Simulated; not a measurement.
# BeS+ (doublet): inputs that go wrong at distance S1–Be2 = 2.501 Å

4 inputs are run for BeS+ (doublet) as typed; the log has to tell whether the result can be used and what must change.

Computed with an electronic-structure code, Gaussian basis. Level: the settings change from run to run.

39 further runs of the same task are left out: 22 for a known fault of the program, 12 that didn't finish, 5 set aside as unsound or not needed.

## Step 1: The geometry

The geometry derives from a PBE0/def2-TZVP stationary point (not a proven minimum). One bond is set to the value named and the two fragments are kept rigid.

2 atoms, charge 1, spin multiplicity 2.

Atoms are counted from 1 here; the program's logs count them from 0.

No contacts short enough for the rule that draws bonds.

Geometry (Å):

```xyz
2
BeS
S     0.0000    0.0000    0.0000
Be    0.0000    0.0000    2.5010
```

## Step 2: Input 1

in.yaml reads:

```yaml
crystal:
  periodic: [false, false, false]
  atoms:
    - {symbol: S, position_ang: [0.000000, 0.000000, 0.000000]}
    - {symbol: Be, position_ang: [0.000000, 0.000000, 2.501000]}
basis:
  gaussian: {orbitals: cc-pVDZ}
total_charge: 1
magnetization: {spin_polarized: false, initial_magnetization: 2}
hamiltonian: {xc: hf}
output: {orbitals: {seedname: orbitals}}
```

Run with:

```bash
$ dft run in.yaml --threads 1 --pin off --events-out ev --progress --plain --max-ram 2393MiB
```

The program printed:

```text
Error: a molecule whose nuclei and cores have a total charge of 20 cannot have a net charge of 1 together with 2 unpaired electrons
```

Run time: 0.03 s. Hardware: 1 thread of Arm Neoverse V2, shared host.

**Diagnosis.** The run was refused. The number of unpaired electrons doesn't fit the electron count. To mend it, make charge and initial_magnetization agree.

## Step 3: Input 2

in.yaml reads:

```yaml
crystal:
  periodic: [false, false, false]
  atoms:
    - {symbol: S, position_ang: [0.000000, 0.000000, 0.000000]}
    - {symbol: Be, position_ang: [0.000000, 0.000000, 2.501000]}
basis:
  gaussian: {orbitals: def2-mTZVP}
total_charge: 1
magnetization: {spin_polarized: false, initial_magnetization: 1}
hamiltonian: {xc: pbe0}
correlation: {active_space: {window: {electrons: 3, orbitals: 3}}}
accuracy: high
```

Same command.

The program printed:

```text
Error: invalid value for `correlation.active_space`: it starts from restricted Hartree–Fock orbitals; set hamiltonian.xc: hf without magnetization.spin_polarized
```

Run time: 0.03 s. Hardware: 1 thread of Arm Neoverse V2, shared host.

What is wrong: The run was refused. An active space is asked on a functional's orbitals. Cure: start from Hartree-Fock.

## Step 4: Input 3

in.yaml reads:

```yaml
crystal:
  periodic: [false, false, false]
  atoms:
    - {symbol: S, position_ang: [0.000000, 0.000000, 0.000000]}
    - {symbol: Be, position_ang: [0.000000, 0.000000, 2.501000]}
basis:
  gaussian: {orbitals: def2-SVP}
total_charge: 1
magnetization: {spin_polarized: false, initial_magnetization: 1}
correlation: {method: full_ci, electrons: all}
output: {forces: true}
```

Same command.

The program printed:

```text
Error: YAML parse error: error: line 10 column 23: unknown variant `full_ci`, expected one of mp2, rpa, ccsd, ccsd_t, bccd, bccd_t, ccsdt, ccsdt_q, ccsdt_q_b, ccsdtq, fci, sc_nevpt2, fic_nevpt4_sd, fic_mrcisd_q, fic_mrcisd_q_relaxed
  --> <input>:10:23
   |
 8 | total_charge: 1
 9 | magnetization: {spin_polarized: false, initial_magnetization: 1}
10 | correlation: {method: full_ci, electrons: all}
   |                       ^ unknown variant `full_ci`, expected one of mp2, rpa, ccsd, ccsd_t, bccd, bccd_t, ccsdt, ccsdt_q, ccsdt_q_b, ccsdtq, fci, sc_nevpt2, fic_nevpt4_sd, fic_mrcisd_q, fic_mrcisd_q_relaxed
11 | output: {forces: true}
   |
```

Run time: 0.03 s. Hardware: 1 thread of Arm Neoverse V2, shared host.

**Diagnosis.** The run was refused. The method's name isn't one that the program knows. Cure: name one from the list in the message.

## Step 5: Input 4

in.yaml reads:

```yaml
crystal:
  periodic: [false, false, false]
  atoms:
    - {symbol: S, position_ang: [0.000000, 0.000000, 0.000000]}
    - {symbol: Be, position_ang: [0.000000, 0.000000, 2.501000]}
basis:
  gaussian: {orbitals: "6-31G*"}
total_charge: 1
magnetization: {spin_polarized: false, initial_magnetization: 1}
hamiltonian: {xc: pbe}
correlation: {active_space: {window: {electrons: 3, orbitals: 3}}}
```

Same command.

The program printed:

```text
Error: invalid value for `correlation.active_space`: it starts from restricted Hartree–Fock orbitals; set hamiltonian.xc: hf without magnetization.spin_polarized
```

Wall time 0.03 s (1 thread of Arm Neoverse V2, shared host).

**Diagnosis.** The run was refused. An active space is asked on a functional's orbitals. To mend it, start from Hartree-Fock.

## Step 6: How the runs ended

```csv
input,level,ended,cause,time
1,HF/cc-pVDZ,refused,the number of unpaired electrons doesn't fit the electron count,0.03 s
2,"CASSCF(3,3)/def2-mTZVP",refused,an active space is asked on a functional's orbitals,0.03 s
3,'full_ci'/def2-SVP,refused,the method's name isn't one that the program knows,0.03 s
4,"CASSCF(3,3)/6-31G*",refused,an active space is asked on a functional's orbitals,0.03 s
```

4 refused.
